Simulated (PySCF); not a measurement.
# C₂H₇OPSi: core binding energies at several levels of theory, part 3 of 4

PySCF 2.14.0. Atoms count from 0.

## 8. X-ray photoelectron lines: SCAN, X2C

What the job is given:

```
{"job": {"kind": "xps", "basis": "pcX-1"}, "charge": 0, "multiplicity": 1}
C     -2.107203     0.037540     0.448331
C     -1.065463     0.578013    -0.194686
Si     0.690915     0.220862     0.325514
O      0.715432    -0.852488     1.604031
P      1.741371    -0.700832    -1.462483
H     -1.962574    -0.617062     1.315505
H     -3.144286     0.227364     0.150058
H     -1.259902     1.235305    -1.052997
H      1.372053     1.448662     0.822234
H      0.491541    -1.763987     1.392138
H      3.047406    -0.283012    -1.062742
H      1.516647     0.449804    -2.280483
```

With the program's defaults for keys left out, this is: delta-SCF UKS SCAN, pcX-1 on the ionised atom, pcseg-1 elsewhere, spin-free X2C.

Log:

```text
ground state, core basis on atom 0 (C), 123 functions
  cycle   1  E = -787.64782009  |g| = 7.39e-01
  cycle   2  E = -787.40317722  |g| = 1.32e+00
  cycle   3  E = -787.75740340  |g| = 1.69e-01
  cycle   4  E = -787.76425462  |g| = 5.24e-02
  cycle   5  E = -787.76478603  |g| = 3.10e-02
  cycle   6  E = -787.76502971  |g| = 8.59e-03
  cycle   7  E = -787.76505297  |g| = 1.62e-03
  cycle   8  E = -787.76505063  |g| = 4.31e-04
  E(ground) = -787.82617222 Eh
hole in C 1s of atom 0
  cycle   1  E = -776.50681074  |g| = 1.50e+00
  cycle   2  E = -774.70071141  |g| = 2.06e+00
  cycle   3  E = -776.78771930  |g| = 6.51e-01
  cycle   4  E = -777.00416261  |g| = 3.99e-01
  cycle   5  E = -777.07301764  |g| = 1.73e-01
  cycle   6  E = -777.08698216  |g| = 4.35e-02
  cycle   7  E = -777.08797581  |g| = 1.64e-02
  cycle   8  E = -777.08810910  |g| = 6.47e-03
  cycle   9  E = -777.08814286  |g| = 2.97e-03
  cycle  10  E = -777.08815493  |g| = 1.40e-03
  cycle  11  E = -777.08816071  |g| = 7.97e-04
  cycle  12  E = -777.08816067  |g| = 3.85e-04
  E(ion) = -777.14855523 Eh   <S^2> = 0.7930   hole on atom = 1.000   binding energy = 290.553 eV
ground state, core basis on atom 1 (C), 123 functions
  cycle   1  E = -787.76369826  |g| = 6.12e-02
  cycle   2  E = -787.76002750  |g| = 1.30e-01
  cycle   3  E = -787.76460779  |g| = 7.21e-03
  cycle   4  E = -787.76462273  |g| = 4.67e-03
  cycle   5  E = -787.76462580  |g| = 1.50e-03
  cycle   6  E = -787.76462585  |g| = 3.90e-04
  E(ground) = -787.82606454 Eh
hole in C 1s of atom 1
  cycle   1  E = -776.51986349  |g| = 1.51e+00
  cycle   2  E = -774.32761529  |g| = 2.15e+00
  cycle   3  E = -776.74573687  |g| = 7.00e-01
  cycle   4  E = -777.03347515  |g| = 3.71e-01
  cycle   5  E = -777.08268888  |g| = 1.87e-01
  cycle   6  E = -777.09942941  |g| = 4.29e-02
  cycle   7  E = -777.10064812  |g| = 1.30e-02
  cycle   8  E = -777.10077175  |g| = 6.97e-03
  cycle   9  E = -777.10080674  |g| = 4.21e-03
  cycle  10  E = -777.10083291  |g| = 1.94e-03
  cycle  11  E = -777.10084335  |g| = 1.37e-03
  cycle  12  E = -777.10084988  |g| = 7.67e-04
  cycle  13  E = -777.10085229  |g| = 3.37e-04
  E(ion) = -777.16126941 Eh   <S^2> = 0.8005   hole on atom = 1.000   binding energy = 290.204 eV
ground state, core basis on atom 2 (Si), 135 functions
  cycle   1  E = -787.86310649  |g| = 1.85e-01
  cycle   2  E = -787.86198149  |g| = 8.05e-02
  cycle   3  E = -787.86012287  |g| = 1.11e-01
  cycle   4  E = -787.86358387  |g| = 1.39e-02
  cycle   5  E = -787.86362564  |g| = 5.23e-03
  cycle   6  E = -787.86363314  |g| = 8.85e-04
  cycle   7  E = -787.86363318  |g| = 2.37e-04
  E(ground) = -787.88273865 Eh
hole in Si 1s of atom 2
  cycle   1  E = -718.91132576  |g| = 4.35e+00
  cycle   2  E = -718.69365720  |g| = 2.25e+00
  cycle   3  E = -719.15397628  |g| = 1.10e+00
  cycle   4  E = -719.83806310  |g| = 4.84e-01
  cycle   5  E = -719.93353299  |g| = 2.62e-01
  cycle   6  E = -719.97196391  |g| = 4.91e-02
  cycle   7  E = -719.97337889  |g| = 1.90e-02
  cycle   8  E = -719.97359023  |g| = 9.11e-03
  cycle   9  E = -719.97361887  |g| = 3.47e-03
  cycle  10  E = -719.97362501  |g| = 9.43e-04
  cycle  11  E = -719.97362542  |g| = 3.02e-04
  E(ion) = -720.00133398 Eh   <S^2> = 0.7523   hole on atom = 1.000   binding energy = 1847.147 eV
hole in Si 2p of atom 2
  cycle   1  E = -783.56968792  |g| = 1.24e+00
  cycle   2  E = -783.17607613  |g| = 1.28e+00
  cycle   3  E = -783.75707347  |g| = 4.63e-01
  cycle   4  E = -783.87782589  |g| = 1.92e-01
  cycle   5  E = -783.89221641  |g| = 9.25e-02
  cycle   6  E = -783.89755383  |g| = 1.53e-02
  cycle   7  E = -783.89770167  |g| = 5.33e-03
  cycle   8  E = -783.89771446  |g| = 3.10e-03
  cycle   9  E = -783.89771903  |g| = 1.08e-03
  cycle  10  E = -783.89771955  |g| = 2.67e-04
  E(ion) = -783.92766079 Eh   <S^2> = 0.7515   hole on atom = 1.003   binding energy = 107.623 eV
  2p3/2 = 107.373 eV   2p1/2 = 107.995 eV
ground state, core basis on atom 3 (O), 123 functions
  cycle   1  E = -787.76598040  |g| = 3.70e-02
  cycle   2  E = -787.76582281  |g| = 3.57e-02
  cycle   3  E = -787.76620918  |g| = 1.44e-02
  cycle   4  E = -787.76625656  |g| = 7.03e-03
  cycle   5  E = -787.76627178  |g| = 1.09e-03
  cycle   6  E = -787.76627573  |g| = 4.36e-04
  E(ground) = -787.82484214 Eh
hole in O 1s of atom 3
  cycle   1  E = -767.16521214  |g| = 2.21e+00
  cycle   2  E = -765.29779356  |g| = 2.48e+00
  cycle   3  E = -767.69449412  |g| = 6.84e-01
  cycle   4  E = -767.90372983  |g| = 3.10e-01
  cycle   5  E = -767.94976100  |g| = 1.92e-01
  cycle   6  E = -767.96760718  |g| = 7.48e-02
  cycle   7  E = -767.97105337  |g| = 1.45e-02
  cycle   8  E = -767.97120356  |g| = 3.02e-03
  cycle   9  E = -767.97120895  |g| = 1.47e-03
  cycle  10  E = -767.97120994  |g| = 4.82e-04
  E(ion) = -768.03085299 Eh   <S^2> = 0.7610   hole on atom = 1.000   binding energy = 538.622 eV
ground state, core basis on atom 4 (P), 135 functions
  cycle   1  E = -787.87938251  |g| = 2.14e-01
  cycle   2  E = -787.87913035  |g| = 5.24e-02
  cycle   3  E = -787.87861131  |g| = 7.40e-02
  cycle   4  E = -787.87982919  |g| = 1.06e-02
  cycle   5  E = -787.87985978  |g| = 3.83e-03
  cycle   6  E = -787.87986304  |g| = 1.43e-03
  cycle   7  E = -787.87986358  |g| = 1.34e-04
  E(ground) = -787.91035675 Eh
hole in P 1s of atom 4
  cycle   1  E = -707.72686120  |g| = 4.71e+00
  cycle   2  E = -706.37269626  |g| = 2.42e+00
  cycle   3  E = -700.94616092  |g| = 2.78e+00
  cycle   4  E = -708.81479039  |g| = 3.38e-01
  cycle   5  E = -708.84990743  |g| = 2.13e-01
  cycle   6  E = -708.87453206  |g| = 7.69e-02
  cycle   7  E = -708.87632990  |g| = 4.35e-02
  cycle   8  E = -708.87719143  |g| = 7.60e-03
  cycle   9  E = -708.87721731  |g| = 4.68e-03
  cycle  10  E = -708.87722828  |g| = 1.37e-03
  cycle  11  E = -708.87722923  |g| = 4.42e-04
  E(ion) = -708.90884535 Eh   <S^2> = 0.7519   hole on atom = 1.000   binding energy = 2149.741 eV
hole in P 2p of atom 4
  cycle   1  E = -782.46146554  |g| = 1.38e+00
  cycle   2  E = -781.23579635  |g| = 1.61e+00
  cycle   3  E = -782.51947918  |g| = 6.87e-01
  cycle   4  E = -782.84444237  |g| = 1.06e-01
  cycle   5  E = -782.84733429  |g| = 9.06e-02
  cycle   6  E = -782.85026587  |g| = 4.73e-02
  cycle   7  E = -782.85130221  |g| = 1.27e-02
  cycle   8  E = -782.85138993  |g| = 5.06e-03
  cycle   9  E = -782.85140023  |g| = 2.37e-03
  cycle  10  E = -782.85140506  |g| = 7.03e-04
  cycle  11  E = -782.85140444  |g| = 2.74e-04
  E(ion) = -782.89293537 Eh   <S^2> = 0.7534   hole on atom = 1.002   binding energy = 136.531 eV
  2p3/2 = 136.303 eV   2p1/2 = 137.190 eV
```

It took 34 s on 1 thread of Arm Neoverse V1, shared host; peak memory 0.48 GiB.

Binding energies by hole, beside the orbital energy of the ground state; the difference holds orbital relaxation and, for a density functional, its self-interaction error:

```csv
hole,stands for,environment,ΔSCF (eV; 2p as the shell's mean),−ε (eV),⟨S²⟩
C1s on C0,C0,terminal =CH2 carbon,290.55,274.0,0.793
C1s on C1,C1,alkene CH,290.20,273.6,0.800
Si1s on Si2,Si2,"silicon bonded to C, O, P, H",1847.15,1794.1,0.752
Si2p on Si2,Si2,"silicon bonded to C, O, P, H",107.58,96.9,0.751
O1s on O3,O3,"oxygen bonded to Si, H",538.62,516.6,0.761
P1s on P4,P4,"phosphorus bonded to Si, 2 H",2149.74,2092.6,0.752
P2p on P4,P4,"phosphorus bonded to Si, 2 H",136.60,125.6,0.753
```

With the spin-orbit splitting: Si2 2p3/2 107.37, 2p1/2 108.00 eV; P4 2p3/2 136.30, 2p1/2 137.19 eV. The table gives each 2p level as the mean over the whole 2p shell (two parts 2p3/2, one part 2p1/2), which differs a little from the single hole in the log.

## 9. X-ray photoelectron lines: SCAN, X2C

The job, as its differences from that of step 8:

```diff
@@ -1,2 +1,2 @@
-{"job": {"kind": "xps", "basis": "pcX-1"}, "charge": 0, "multiplicity": 1}
+{"job": {"kind": "xps", "basis": "def2-TZVP"}, "charge": 0, "multiplicity": 1}
 C     -2.107203     0.037540     0.448331
```

Method: delta-SCF UKS SCAN, def2-TZVP on the ionised atom, pcseg-1 elsewhere, spin-free X2C.

Log:

```text
ground state, core basis on atom 0 (C), 130 functions
  cycle   1  E = -787.66391124  |g| = 7.45e-01
  cycle   2  E = -787.41269413  |g| = 1.33e+00
  cycle   3  E = -787.77648471  |g| = 1.69e-01
  cycle   4  E = -787.78330806  |g| = 5.30e-02
  cycle   5  E = -787.78387985  |g| = 2.99e-02
  cycle   6  E = -787.78410471  |g| = 9.05e-03
  cycle   7  E = -787.78412996  |g| = 1.77e-03
  cycle   8  E = -787.78413028  |g| = 4.94e-04
  E(ground) = -787.84571088 Eh
hole in C 1s of atom 0
  cycle   1  E = -776.52509719  |g| = 1.46e+00
  cycle   2  E = -774.72560982  |g| = 1.93e+00
  cycle   3  E = -776.74989786  |g| = 6.95e-01
  cycle   4  E = -777.01882659  |g| = 3.76e-01
  cycle   5  E = -777.07406336  |g| = 1.89e-01
  cycle   6  E = -777.09154204  |g| = 4.73e-02
  cycle   7  E = -777.09272677  |g| = 1.84e-02
  cycle   8  E = -777.09291864  |g| = 6.78e-03
  cycle   9  E = -777.09295585  |g| = 3.69e-03
  cycle  10  E = -777.09297510  |g| = 1.68e-03
  cycle  11  E = -777.09298210  |g| = 1.04e-03
  cycle  12  E = -777.09298397  |g| = 4.99e-04
  E(ion) = -777.15347904 Eh   <S^2> = 0.7920   hole on atom = 1.000   binding energy = 290.950 eV
ground state, core basis on atom 1 (C), 130 functions
  cycle   1  E = -787.78471842  |g| = 3.32e-02
  cycle   2  E = -787.78360207  |g| = 7.16e-02
  cycle   3  E = -787.78501614  |g| = 4.92e-03
  cycle   4  E = -787.78501894  |g| = 2.89e-03
  cycle   5  E = -787.78502298  |g| = 1.06e-03
  cycle   6  E = -787.78502276  |g| = 2.97e-04
  E(ground) = -787.84683340 Eh
hole in C 1s of atom 1
  cycle   1  E = -776.53861778  |g| = 1.47e+00
  cycle   2  E = -774.37043335  |g| = 2.01e+00
  cycle   3  E = -776.69791696  |g| = 7.52e-01
  cycle   4  E = -777.04086056  |g| = 3.60e-01
  cycle   5  E = -777.08482036  |g| = 1.97e-01
  cycle   6  E = -777.10457903  |g| = 4.54e-02
  cycle   7  E = -777.10595223  |g| = 1.45e-02
  cycle   8  E = -777.10611318  |g| = 7.07e-03
  cycle   9  E = -777.10615451  |g| = 4.71e-03
  cycle  10  E = -777.10619211  |g| = 2.39e-03
  cycle  11  E = -777.10620909  |g| = 1.68e-03
  cycle  12  E = -777.10621808  |g| = 9.22e-04
  cycle  13  E = -777.10622043  |g| = 4.15e-04
  E(ion) = -777.16672412 Eh   <S^2> = 0.8018   hole on atom = 1.000   binding energy = 290.621 eV
ground state, core basis on atom 2 (Si), 132 functions
  cycle   1  E = -787.81791775  |g| = 5.65e-02
  cycle   2  E = -787.81665398  |g| = 8.34e-02
  cycle   3  E = -787.81837694  |g| = 2.41e-02
  cycle   4  E = -787.81853099  |g| = 4.18e-03
  cycle   5  E = -787.81853488  |g| = 9.59e-04
  cycle   6  E = -787.81853390  |g| = 4.04e-04
  E(ground) = -787.83877165 Eh
hole in Si 1s of atom 2
  cycle   1  E = -718.84953378  |g| = 2.95e+00
  cycle   2  E = -718.42862666  |g| = 1.96e+00
  cycle   3  E = -719.04873491  |g| = 1.02e+00
  cycle   4  E = -719.71707522  |g| = 3.66e-01
  cycle   5  E = -719.75714468  |g| = 2.46e-01
  cycle   6  E = -719.79242451  |g| = 3.31e-02
  cycle   7  E = -719.79309663  |g| = 1.38e-02
  cycle   8  E = -719.79319584  |g| = 7.51e-03
  cycle   9  E = -719.79321476  |g| = 2.84e-03
  cycle  10  E = -719.79322008  |g| = 8.73e-04
  cycle  11  E = -719.79321906  |g| = 2.92e-04
  E(ion) = -719.82170079 Eh   <S^2> = 0.7521   hole on atom = 1.000   binding energy = 1850.839 eV
hole in Si 2p of atom 2
  cycle   1  E = -783.52712494  |g| = 1.19e+00
  cycle   2  E = -783.01707503  |g| = 1.31e+00
  cycle   3  E = -783.68002653  |g| = 5.10e-01
  cycle   4  E = -783.83075941  |g| = 2.01e-01
  cycle   5  E = -783.84663926  |g| = 9.76e-02
  cycle   6  E = -783.85253535  |g| = 1.77e-02
  cycle   7  E = -783.85273164  |g| = 5.37e-03
  cycle   8  E = -783.85274873  |g| = 3.02e-03
  cycle   9  E = -783.85275008  |g| = 1.24e-03
  cycle  10  E = -783.85275205  |g| = 2.76e-04
  E(ion) = -783.88479711 Eh   <S^2> = 0.7514   hole on atom = 1.003   binding energy = 107.593 eV
  2p3/2 = 107.351 eV   2p1/2 = 107.963 eV
ground state, core basis on atom 3 (O), 130 functions
  cycle   1  E = -787.81168464  |g| = 5.34e-02
  cycle   2  E = -787.81052748  |g| = 9.48e-02
  cycle   3  E = -787.81219052  |g| = 8.08e-03
  cycle   4  E = -787.81220213  |g| = 3.30e-03
  cycle   5  E = -787.81220447  |g| = 1.52e-03
  cycle   6  E = -787.81220609  |g| = 3.55e-04
  E(ground) = -787.87123472 Eh
hole in O 1s of atom 3
  cycle   1  E = -767.20513627  |g| = 2.13e+00
  cycle   2  E = -765.37166775  |g| = 2.26e+00
  cycle   3  E = -767.66304139  |g| = 7.55e-01
  cycle   4  E = -767.94325713  |g| = 2.82e-01
  cycle   5  E = -767.96932074  |g| = 2.17e-01
  cycle   6  E = -767.99337557  |g| = 7.41e-02
  cycle   7  E = -767.99675871  |g| = 1.50e-02
  cycle   8  E = -767.99692626  |g| = 2.96e-03
  cycle   9  E = -767.99693023  |g| = 1.60e-03
  cycle  10  E = -767.99693201  |g| = 5.04e-04
  cycle  11  E = -767.99693112  |g| = 1.58e-04
  E(ion) = -768.05654668 Eh   <S^2> = 0.7608   hole on atom = 1.000   binding energy = 539.185 eV
ground state, core basis on atom 4 (P), 132 functions
  cycle   1  E = -787.79980653  |g| = 8.28e-02
  cycle   2  E = -787.79711366  |g| = 1.40e-01
  cycle   3  E = -787.80135689  |g| = 1.45e-02
  cycle   4  E = -787.80140210  |g| = 7.28e-03
  cycle   5  E = -787.80141489  |g| = 2.01e-03
  cycle   6  E = -787.80141621  |g| = 3.76e-04
  E(ground) = -787.83356992 Eh
hole in P 1s of atom 4
  cycle   1  E = -707.62713605  |g| = 3.19e+00
  cycle   2  E = -705.92045065  |g| = 2.18e+00
  cycle   3  E = -703.78179363  |g| = 2.19e+00
  cycle   4  E = -708.60407690  |g| = 2.59e-01
  cycle   5  E = -708.61815500  |g| = 2.53e-01
  cycle   6  E = -708.64851300  |g| = 7.34e-02
  cycle   7  E = -708.65020168  |g| = 2.98e-02
  cycle   8  E = -708.65061804  |g| = 1.05e-02
  cycle   9  E = -708.65067438  |g| = 5.29e-03
  cycle  10  E = -708.65068939  |g| = 1.03e-03
  cycle  11  E = -708.65069087  |g| = 2.92e-04
  E(ion) = -708.68363145 Eh   <S^2> = 0.7518   hole on atom = 1.000   binding energy = 2153.780 eV
hole in P 2p of atom 4
  cycle   1  E = -782.37887231  |g| = 1.32e+00
  cycle   2  E = -780.59494581  |g| = 1.64e+00
  cycle   3  E = -781.03090870  |g| = 1.46e+00
  cycle   4  E = -782.71926546  |g| = 2.42e-01
  cycle   5  E = -782.75030321  |g| = 1.58e-01
  cycle   6  E = -782.76103564  |g| = 7.44e-02
  cycle   7  E = -782.76348637  |g| = 2.02e-02
  cycle   8  E = -782.76364019  |g| = 1.31e-02
  cycle   9  E = -782.76372851  |g| = 2.24e-03
  cycle  10  E = -782.76373089  |g| = 9.72e-04
  cycle  11  E = -782.76373289  |g| = 3.59e-04
  E(ion) = -782.80791281 Eh   <S^2> = 0.7534   hole on atom = 1.002   binding energy = 136.755 eV
  2p3/2 = 136.532 eV   2p1/2 = 137.406 eV
```

Wall time 39 s (1 thread of Arm Neoverse V1, shared host); peak memory 0.48 GiB.

The holes in one table. −ε is the ground-state orbital energy:

```csv
hole,stands for,environment,ΔSCF (eV; 2p as the shell's mean),−ε (eV),⟨S²⟩
C1s on C0,C0,terminal =CH2 carbon,290.95,274.0,0.792
C1s on C1,C1,alkene CH,290.62,273.6,0.802
Si1s on Si2,Si2,"silicon bonded to C, O, P, H",1850.84,1795.0,0.752
Si2p on Si2,Si2,"silicon bonded to C, O, P, H",107.56,96.8,0.751
O1s on O3,O3,"oxygen bonded to Si, H",539.19,516.7,0.761
P1s on P4,P4,"phosphorus bonded to Si, 2 H",2153.78,2093.7,0.752
P2p on P4,P4,"phosphorus bonded to Si, 2 H",136.82,125.7,0.753
```

With the spin-orbit splitting: Si2 2p3/2 107.35, 2p1/2 107.96 eV; P4 2p3/2 136.53, 2p1/2 137.41 eV. The table gives each 2p level as the mean over the whole 2p shell (two parts 2p3/2, one part 2p1/2), which differs a little from the single hole in the log.

(Part 3 of 4 ends here.)
